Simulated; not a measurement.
# A free layer of SnSO

The task, for SnSO: relax the free sheet, then compute the sheet's bands, levels and charges.

Program: an electronic-structure code. Level of theory: DFT PBE+D3(BJ), scalar-relativistic, plane waves, PAW. These are calculated values, not measurements.

## (1) The starting structure

The structure is trigonal, space group P3m1 (No. 156). The conventional cell has a = 3.049 Å, b = 3.049 Å, c = 32.000 Å, α = 90.00°, β = 90.00°, γ = 120.00°. Sn (site symmetry 3m) has 3 O at 2.18 Å and 3 S at 2.18 Å as nearest neighbours. O (site symmetry 3m) is surrounded by 3 Sn at 2.18 Å. Around S (site symmetry 3m) lie 3 Sn at 2.18 Å.

Structure file:

```xyz
3
Lattice="3.0486 0.0000 0.0000 -1.5243 2.6402 0.0000 0.0000 0.0000 32.0000" Properties=species:S:1:pos:R:3 pbc="T T T"
Sn    0.0000    0.0000   16.0000
O     0.0000    1.7601   17.2929
S     1.5243    0.8801   14.7071
```

## (2) Quick check of gap and forces

The sheet is isolated along c: the input cuts the Coulomb interaction between periodic copies.

input.yaml

```yaml
crystal:
  lattice:
    - [3.04864944, 0.0, 0.0]
    - [-1.52432472, 2.6402078623, 0.0]
    - [0.0, 0.0, 32.0]
  atoms:
    - { symbol: Sn, position: [0.0, 0.0, 0.5] }
    - { symbol: O, position: [0.3333333333, 0.6666666667, 0.5404022772] }
    - { symbol: S, position: [0.6666666667, 0.3333333333, 0.4595977228] }
  periodic: [true, true, false]
basis:
  ecutwfc: 420
kpoints:
  mp_grid: { grid: [6, 6, 1] }
hamiltonian:
  xc: pbe
  dispersion: d3bj
scf:
  occupations: { method: gaussian, width: 0.1 }
output:
  forces: true
  stress: true
  eigenvalues: true
```

Started as:

```sh
dft run input.yaml --threads 1 --pin off --max-ram 3072MiB --backend cpu --events-out ev --progress --plain --runs-dir out
```

The log of the run, shortened:

```text
Warning: RAYON_NUM_THREADS=1 ignored (pool sized by the plan → 1); use --threads N
[...]
Pseudopotentials: kind: paw
Pseudopotential: Sn, paw, valence charge 14, recommended cutoff 420 eV (normal), Sn.paw
Pseudopotential: O, paw, valence charge 6, recommended cutoff 420 eV (normal), O.paw
Pseudopotential: S, paw, valence charge 6, recommended cutoff 420 eV (normal), S.paw
Functional definition: PBE
[...]
Crystal: 3 atoms, lattice volume = 257.570 Å³
Basis set: ecut = 420 eV, 5003 PW (Γ), exchange–correlation on 48×48×432 points (8 copies of the dense FFT grid, shifted against one another)
Bands: 17, of which v1, the nominal top of the filled ones, is band 13 counted from 1 (12 counted from 0)
Symmetry: 6 space group operations
[...]
E sigma→0 (E₀):  -7490.836462 eV
Fermi energy:    -5.717601 eV
[...]
--- Forces (eV/Å), atoms counted from 1 ---
  atom   1  Sn     0.00000000     0.00000000    11.65601809
  atom   2  O     -0.00000000    -0.00000000    -2.30749358
  atom   3  S      0.00000000     0.00000000    -9.34850014
[...]
--- 2D stress c σ (N/m, compression-positive) ---
       36.147475       0.000000       0.000000
        0.000000      36.147475       0.000000
        0.000000       0.000000       0.000000
  P = ½ c Tr σ = 36.1475 N/m
--- Band table (eV; the first three rows and the last of 7) ---
  k-point 0: bands = ["-28.4264", "-28.4264", "-28.3080", "-28.0607", "-28.0607", "-25.3709", "-23.1029", "-13.5915", "-8.8491", "-7.9230", "-7.9230", "-7.1385", "-7.1385", "-4.0629", "-1.9323 (-1.9376°)", "-1.2919", "-1.2240"]
[...]
  ° read free of the cell's end (the report's vacuum.weakly_bound_levels)
```

Wall time 2.2 s (1 thread of an x86-64 CPU, shared host); peak memory 0.44 GiB.

This gives gap on the mesh 2.84 eV; ionisation potential 8.85 eV (top face), 5.43 eV (bottom face); electron affinity 6.00 eV (top face), 2.59 eV (bottom face).

Largest force 11.66 eV/Å, gap on this mesh 2.84 eV. The next run takes a mesh of 9×9×1.

(Continued in part 2 of 4.)
